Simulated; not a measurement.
**Alloy of MgS and MgSe (26 of 32 S sites exchanged), 64 atoms**

Aim: relax the alloy cell and compare the gap by PBEsol, HSE06 and r²SCAN.

Method: density functional theory, PAW datasets, plane waves.

### 1 Starting point

64 atoms (26 Se, 6 S, 32 Mg); a = 10.798 Å, b = 10.798 Å, c = 10.798 Å, α = 90.00°, β = 90.00°, γ = 90.00°. All atoms were shaken off their sites by about 0.02 Å along each axis.

The runs, in order: (2) PBEsol cell relaxation at the single k point (¼, ¼, ¼), on 1 × NVIDIA GB200 with 8 threads of Arm Neoverse-V2; (3) HSE06 single point at the Γ point alone, on 1 × NVIDIA GB200 with 8 threads of Arm Neoverse-V2; (4) r²SCAN single point at the Γ point alone, on 1 × NVIDIA GB200 with 8 threads of Arm Neoverse-V2.

### 2 PBEsol relaxation of the cell and the positions

The input, in.yaml:

```yaml
crystal:
  lattice:
    - [10.797743, 0.000000, 0.000000]
    - [0.000000, 10.797743, 0.000000]
    - [0.000000, 0.000000, 10.797743]
  atoms:
    - { symbol: Se, position: [0.252162, 0.998568, 0.997207] }
    - { symbol: Se, position: [0.249091, 0.497059, 0.501519] }
    - { symbol: Se, position: [0.748218, 0.999419, 0.999210] }
    - { symbol: Se, position: [0.748156, 0.001062, 0.499579] }
    - { symbol: Se, position: [0.748755, 0.502430, 0.999997] }
    - { symbol: Se, position: [0.749191, 0.500637, 0.501074] }
    - { symbol: Se, position: [0.997572, 0.250059, 0.996851] }
    - { symbol: Se, position: [0.996756, 0.249788, 0.500026] }
    - { symbol: Se, position: [0.998890, 0.752611, 0.002096] }
    - { symbol: Se, position: [0.001593, 0.751692, 0.497839] }
    - { symbol: Se, position: [0.499440, 0.247345, 0.500800] }
    - { symbol: Se, position: [0.499450, 0.747949, 0.999089] }
    - { symbol: Se, position: [0.499126, 0.746456, 0.500334] }
    - { symbol: Se, position: [0.001282, 0.000216, 0.252301] }
    - { symbol: Se, position: [0.999403, 0.000731, 0.750353] }
    - { symbol: Se, position: [0.998166, 0.498797, 0.252553] }
    - { symbol: Se, position: [0.997919, 0.503398, 0.747441] }
    - { symbol: Se, position: [0.498610, 0.999744, 0.251560] }
    - { symbol: Se, position: [0.497732, 0.497555, 0.249318] }
    - { symbol: Se, position: [0.501923, 0.498858, 0.751147] }
    - { symbol: Se, position: [0.249328, 0.250348, 0.252996] }
    - { symbol: Se, position: [0.250113, 0.252530, 0.747330] }
    - { symbol: Se, position: [0.248794, 0.749338, 0.247619] }
    - { symbol: Se, position: [0.751635, 0.249652, 0.747017] }
    - { symbol: Se, position: [0.748847, 0.750825, 0.247526] }
    - { symbol: Se, position: [0.750686, 0.751897, 0.752407] }
    - { symbol: S, position: [0.251022, 0.998530, 0.499783] }
    - { symbol: S, position: [0.249429, 0.501071, 0.997991] }
    - { symbol: S, position: [0.499068, 0.250393, 0.001230] }
    - { symbol: S, position: [0.500176, 0.998576, 0.754104] }
    - { symbol: S, position: [0.252039, 0.750777, 0.749250] }
    - { symbol: S, position: [0.748126, 0.248982, 0.247864] }
    - { symbol: Mg, position: [0.998623, 0.001948, 0.997821] }
    - { symbol: Mg, position: [0.998742, 0.998999, 0.499241] }
    - { symbol: Mg, position: [0.998816, 0.500926, 0.001661] }
    - { symbol: Mg, position: [0.996834, 0.500102, 0.497743] }
    - { symbol: Mg, position: [0.501095, 0.002364, 0.999764] }
    - { symbol: Mg, position: [0.500742, 0.999177, 0.499249] }
    - { symbol: Mg, position: [0.497263, 0.500673, 0.002111] }
    - { symbol: Mg, position: [0.501281, 0.498627, 0.501376] }
    - { symbol: Mg, position: [0.249873, 0.253283, 0.999603] }
    - { symbol: Mg, position: [0.250302, 0.252910, 0.502780] }
    - { symbol: Mg, position: [0.254542, 0.749887, 0.000956] }
    - { symbol: Mg, position: [0.252606, 0.750478, 0.498711] }
    - { symbol: Mg, position: [0.751118, 0.251410, 0.000923] }
    - { symbol: Mg, position: [0.751113, 0.249388, 0.497467] }
    - { symbol: Mg, position: [0.751190, 0.749021, 0.999526] }
    - { symbol: Mg, position: [0.749458, 0.752639, 0.499618] }
    - { symbol: Mg, position: [0.249966, 0.999270, 0.248376] }
    - { symbol: Mg, position: [0.251161, 0.001593, 0.752226] }
    - { symbol: Mg, position: [0.249341, 0.497974, 0.251761] }
    - { symbol: Mg, position: [0.252532, 0.497480, 0.751598] }
    - { symbol: Mg, position: [0.746602, 0.997866, 0.250106] }
    - { symbol: Mg, position: [0.751555, 0.001058, 0.750259] }
    - { symbol: Mg, position: [0.749681, 0.500709, 0.252927] }
    - { symbol: Mg, position: [0.750719, 0.498853, 0.751423] }
    - { symbol: Mg, position: [0.998537, 0.247515, 0.248960] }
    - { symbol: Mg, position: [0.998831, 0.247639, 0.750786] }
    - { symbol: Mg, position: [0.999354, 0.748291, 0.248611] }
    - { symbol: Mg, position: [0.998508, 0.749505, 0.748146] }
    - { symbol: Mg, position: [0.500262, 0.250132, 0.251055] }
    - { symbol: Mg, position: [0.499552, 0.247137, 0.751489] }
    - { symbol: Mg, position: [0.500138, 0.751017, 0.248927] }
    - { symbol: Mg, position: [0.498514, 0.753925, 0.745769] }
  symmetry: { detect: false }
kpoints:
  mp_grid: { grid: [1, 1, 1], shift: [0.25, 0.25, 0.25] }
hamiltonian:
  xc: pbesol
scf:
  occupations: { method: fermi_dirac, width: 0.01 }
relax:
  f_tol: 0.03
  max_steps: 80
  escape_saddle: false
  adjacent_minimum: "off"
  cell: { fix: [shape] }
output:
  forces: true
  eigenvalues: true
  populations: true
```

Launch:

```
$ dft run in.yaml --threads 8 --pin off --max-ram 118750MiB --runs-dir r --events-out ev --progress --plain --backend cuda --devices 0, --max-vram 170GiB
```

Only the run's report was kept, not its log:

```csv
item,value
plane waves,24573
k points,1
bands,464
electrons,772
SCF iterations of the last step,5
free energy (eV),-207607.4431
E at zero smearing (eV),-207607.4431
Fermi energy (eV),8.753
largest force (eV/Å),0.017 on atom 31
pressure (GPa),0.01
```

Run time: 4.7 s. Hardware: 1 × NVIDIA GB200 with 8 threads of Arm Neoverse-V2, shared host; peak host memory 2 GiB.

Step by step (solves on a freshly chosen basis count as rows, and their energies jump a little):

```
accepted step  energy change (eV)  largest force component (eV/Å)  SCF cycles  pressure (GPa)
            1               0.000                           0.556           7            0.21
            2              -0.435                           0.215           6           -0.04
            3              -0.530                           0.012           6            0.01
            4              -0.530                           0.011           5            0.01
```

Largest shifts, less the median shift:

| atom | shift (Å) | dx | dy | dz |
| --- | --- | --- | --- | --- |
| Mg50 | 0.106 | 0.033 | -0.077 | -0.066 |
| Mg38 | 0.102 | -0.077 | 0.018 | 0.064 |
| Mg43 | 0.095 | -0.042 | -0.048 | -0.071 |
| Mg54 | 0.092 | -0.089 | -0.017 | -0.018 |
| Mg42 | 0.089 | 0.002 | -0.082 | -0.035 |
| Mg61 | 0.089 | 0.045 | -0.013 | -0.076 |
| Mg45 | 0.088 | -0.076 | -0.010 | 0.043 |
| Mg39 | 0.087 | -0.036 | -0.069 | -0.038 |

|  | before | after | change |
| --- | --- | --- | --- |
| a (Å) | 10.798 | 10.802 | +0.04 % |
| b (Å) | 10.798 | 10.802 | +0.04 % |
| c (Å) | 10.798 | 10.802 | +0.04 % |
| volume (Å³/atom) | 19.671 | 19.693 | +0.12 % |

Bond lengths by pair after relaxation (within a distance cut, which drops stretched bonds):

```
 pair  count  mean (Å)  spread (Å)  least   most
 Mg–S     36     2.644       0.009  2.628  2.670
Mg–Se    156     2.714       0.027  2.667  2.778
```

At the single k point (¼, ¼, ¼) the filled levels end at 7.465 eV and the empty ones begin at 10.044 eV, a spacing of 2.58 eV.

### 3 HSE06 on the final geometry

The input, in.yaml:

```yaml
crystal:
  lattice:
    - [10.801899, 0.000000, 0.000000]
    - [0.000000, 10.801899, 0.000000]
    - [0.000000, 0.000000, 10.801899]
  atoms:
    - { symbol: Se, position: [0.250985, 0.999959, 0.998820] }
    - { symbol: Se, position: [0.249797, 0.500705, 0.500646] }
    - { symbol: Se, position: [0.748410, 0.001167, 0.000005] }
    - { symbol: Se, position: [0.748733, 0.000467, 0.499986] }
    - { symbol: Se, position: [0.749264, 0.498605, 0.000544] }
    - { symbol: Se, position: [0.749716, 0.499176, 0.499193] }
    - { symbol: Se, position: [0.999876, 0.250537, 0.000677] }
    - { symbol: Se, position: [0.999784, 0.249155, 0.499407] }
    - { symbol: Se, position: [0.001343, 0.749338, 0.999107] }
    - { symbol: Se, position: [0.000995, 0.750523, 0.500505] }
    - { symbol: Se, position: [0.499757, 0.248982, 0.500101] }
    - { symbol: Se, position: [0.498589, 0.750171, 0.998614] }
    - { symbol: Se, position: [0.498412, 0.751435, 0.501179] }
    - { symbol: Se, position: [0.999640, 0.000605, 0.250607] }
    - { symbol: Se, position: [0.000880, 0.999128, 0.749189] }
    - { symbol: Se, position: [0.999941, 0.499305, 0.249229] }
    - { symbol: Se, position: [0.001046, 0.500526, 0.750531] }
    - { symbol: Se, position: [0.499440, 0.001383, 0.249846] }
    - { symbol: Se, position: [0.499816, 0.499022, 0.248543] }
    - { symbol: Se, position: [0.498570, 0.500218, 0.751166] }
    - { symbol: Se, position: [0.250414, 0.249964, 0.249240] }
    - { symbol: Se, position: [0.250820, 0.249219, 0.750525] }
    - { symbol: Se, position: [0.249772, 0.750081, 0.249962] }
    - { symbol: Se, position: [0.748194, 0.249090, 0.750714] }
    - { symbol: Se, position: [0.749672, 0.749999, 0.249937] }
    - { symbol: Se, position: [0.748758, 0.750526, 0.749992] }
    - { symbol: S, position: [0.250698, 0.999134, 0.502101] }
    - { symbol: S, position: [0.250765, 0.500092, 0.998860] }
    - { symbol: S, position: [0.499668, 0.250017, 0.999803] }
    - { symbol: S, position: [0.497873, 0.000150, 0.750150] }
    - { symbol: S, position: [0.250446, 0.750666, 0.749809] }
    - { symbol: S, position: [0.748517, 0.249980, 0.248952] }
    - { symbol: Mg, position: [0.002039, 0.001125, 0.998750] }
    - { symbol: Mg, position: [0.005741, 0.999951, 0.500971] }
    - { symbol: Mg, position: [0.006062, 0.498938, 0.999724] }
    - { symbol: Mg, position: [0.002023, 0.499619, 0.499927] }
    - { symbol: Mg, position: [0.497747, 0.005669, 0.994472] }
    - { symbol: Mg, position: [0.493933, 0.001180, 0.505458] }
    - { symbol: Mg, position: [0.494282, 0.494597, 0.998879] }
    - { symbol: Mg, position: [0.497499, 0.498921, 0.501121] }
    - { symbol: Mg, position: [0.255349, 0.254395, 0.999969] }
    - { symbol: Mg, position: [0.250854, 0.245667, 0.499901] }
    - { symbol: Mg, position: [0.251049, 0.745787, 0.994695] }
    - { symbol: Mg, position: [0.249870, 0.754255, 0.505416] }
    - { symbol: Mg, position: [0.744432, 0.250800, 0.005242] }
    - { symbol: Mg, position: [0.748754, 0.248938, 0.494333] }
    - { symbol: Mg, position: [0.748909, 0.748709, 0.999918] }
    - { symbol: Mg, position: [0.749743, 0.750942, 0.499903] }
    - { symbol: Mg, position: [0.250622, 0.000004, 0.254940] }
    - { symbol: Mg, position: [0.254553, 0.994834, 0.746451] }
    - { symbol: Mg, position: [0.250029, 0.500103, 0.245603] }
    - { symbol: Mg, position: [0.250763, 0.505254, 0.754115] }
    - { symbol: Mg, position: [0.748452, 0.005340, 0.250947] }
    - { symbol: Mg, position: [0.743707, 0.999834, 0.748936] }
    - { symbol: Mg, position: [0.749767, 0.494433, 0.248908] }
    - { symbol: Mg, position: [0.748593, 0.499744, 0.750878] }
    - { symbol: Mg, position: [0.993787, 0.249904, 0.248974] }
    - { symbol: Mg, position: [0.999364, 0.248668, 0.751254] }
    - { symbol: Mg, position: [0.999599, 0.750081, 0.249641] }
    - { symbol: Mg, position: [0.005133, 0.750844, 0.749921] }
    - { symbol: Mg, position: [0.504755, 0.249237, 0.244374] }
    - { symbol: Mg, position: [0.499500, 0.244704, 0.755396] }
    - { symbol: Mg, position: [0.499759, 0.751505, 0.248634] }
    - { symbol: Mg, position: [0.494282, 0.755783, 0.750787] }
kpoints:
  mp_grid: { grid: [1, 1, 1] }
hamiltonian:
  xc: hse06
scf:
  occupations: { method: fermi_dirac, width: 0.01 }
output:
  forces: true
  eigenvalues: true
  populations: true
  eigenstates: { kpoints: [[0, 0, 0]], e_range: [-6.0, 6.0], localisation: true }
```

Launch:

```
$ dft run in.yaml --threads 8 --pin off --max-ram 118750MiB --runs-dir r --events-out ev --progress --plain --backend cuda --devices 0, --max-vram 170GiB
```

Only the run's report was kept, not its log:

```
                   item             value
            plane waves             24573
               k points                 1
                  bands               464
              electrons               772
         SCF iterations                17
   outer exchange loops                 2
       free energy (eV)      -209307.8683
E at zero smearing (eV)      -209307.8683
      Fermi energy (eV)             8.462
   largest force (eV/Å)  0.030 on atom 20
```

Wall time 20 s (1 × NVIDIA GB200 with 8 threads of Arm Neoverse-V2, shared host); peak host memory 4.1 GiB.

Top filled level 7.071 eV, lowest empty level 9.852 eV: 2.78 eV apart at the Γ point alone.

The states next to the gap (eigenstates.tsv), from the top filled level:

```
level (eV)  spin  filling  atoms sharing it  main element  its share  largest atom
     -0.04  both     2.00              36.5            Se       0.78             –
     -0.01  both     2.00              35.7            Se       0.80             –
      0.00  both     2.00              33.4            Se       0.81             –
      2.78  both     0.00              29.1            Mg       0.72             –
      2.80  both     0.00              53.1            Mg       0.72             –
      2.81  both     0.00              29.2            Mg       0.72             –
```

Forces by HSE06 reach 0.03 eV/Å at most on these atoms (on Se20).

### 4 r²SCAN on the same atoms

Changes to in.yaml since step 3:

```diff
@@ -73,3 +73,3 @@
 hamiltonian:
-  xc: hse06
+  xc: r2scan
 scf:
```

Launch:

```
$ dft run in.yaml --threads 8 --pin off --max-ram 118750MiB --runs-dir r --events-out ev --progress --plain --backend cuda --devices 0, --max-vram 170GiB
```

Only the run's report was kept, not its log:

```
                   item             value
            plane waves             31919
               k points                 1
                  bands               464
              electrons               772
         SCF iterations                 8
       free energy (eV)      -209605.1013
E at zero smearing (eV)      -209605.1013
      Fermi energy (eV)             8.701
   largest force (eV/Å)  0.034 on atom 20
```

Wall time 3.6 s (1 × NVIDIA GB200 with 8 threads of Arm Neoverse-V2, shared host); peak host memory 3.3 GiB.

Spacing of the frontier levels at the Γ point alone: 2.57 eV (7.419 to 9.984 eV).

The states next to the gap (eigenstates.tsv), from the top filled level:

```
level (eV)  spin  filling  atoms sharing it  main element  its share  largest atom
     -0.60  both     2.00              15.5            Se       0.82   Se25 (0.14)
     -0.03  both     2.00              36.6            Se       0.78             –
     -0.01  both     2.00              35.7            Se       0.80             –
      0.00  both     2.00              33.4            Se       0.81             –
      2.57  both     0.00              29.6            Mg       0.71             –
      2.58  both     0.00              53.7            Mg       0.71             –
      2.59  both     0.00              29.8            Mg       0.71             –
```

Forces by r²SCAN reach 0.03 eV/Å at most on these atoms (on Se20).

### 5 Summary of results

| level | time | k points | top filled to lowest empty (eV) |
| --- | --- | --- | --- |
| PBEsol, relaxation | 4.7 s (GPU) | (¼, ¼, ¼) | 2.58 |
| HSE06 | 20 s (GPU) | Γ | 2.78 |
| r²SCAN | 3.6 s (GPU) | Γ | 2.57 |

| quantity | value |
| --- | --- |
| relaxation | 4 recorded steps, 0.53 eV gained |
| largest shift | 0.11 Å (Mg50) |
| relaxed cell | a = 10.802 Å, b = 10.802 Å, c = 10.802 Å, α = 90.00°, β = 90.00°, γ = 90.00° |
| mean bonds | Mg–S 2.644, Mg–Se 2.714 Å |

**In words.** The relaxation lowers the energy by 0.53 eV; the largest shift is 0.11 Å (Mg50), while the volume changes by +0.1 %. The mean lengths of the listed bonds run from Mg–S 2.64 Å to Mg–Se 2.71 Å. At the same k points, r²SCAN gives a spacing 0.22 eV smaller than the 2.78 eV of HSE06. The relaxation ran on other k points, so part of any difference from the later rows can come from the mesh. The HSE06 single point took about 5.4 times as long as the r²SCAN one on the same kind of device. No spin–orbit coupling is included; with elements this heavy it would shift the edges. With one k point the spacing samples only the states that fold onto it, so it can exceed the gap over the zone.
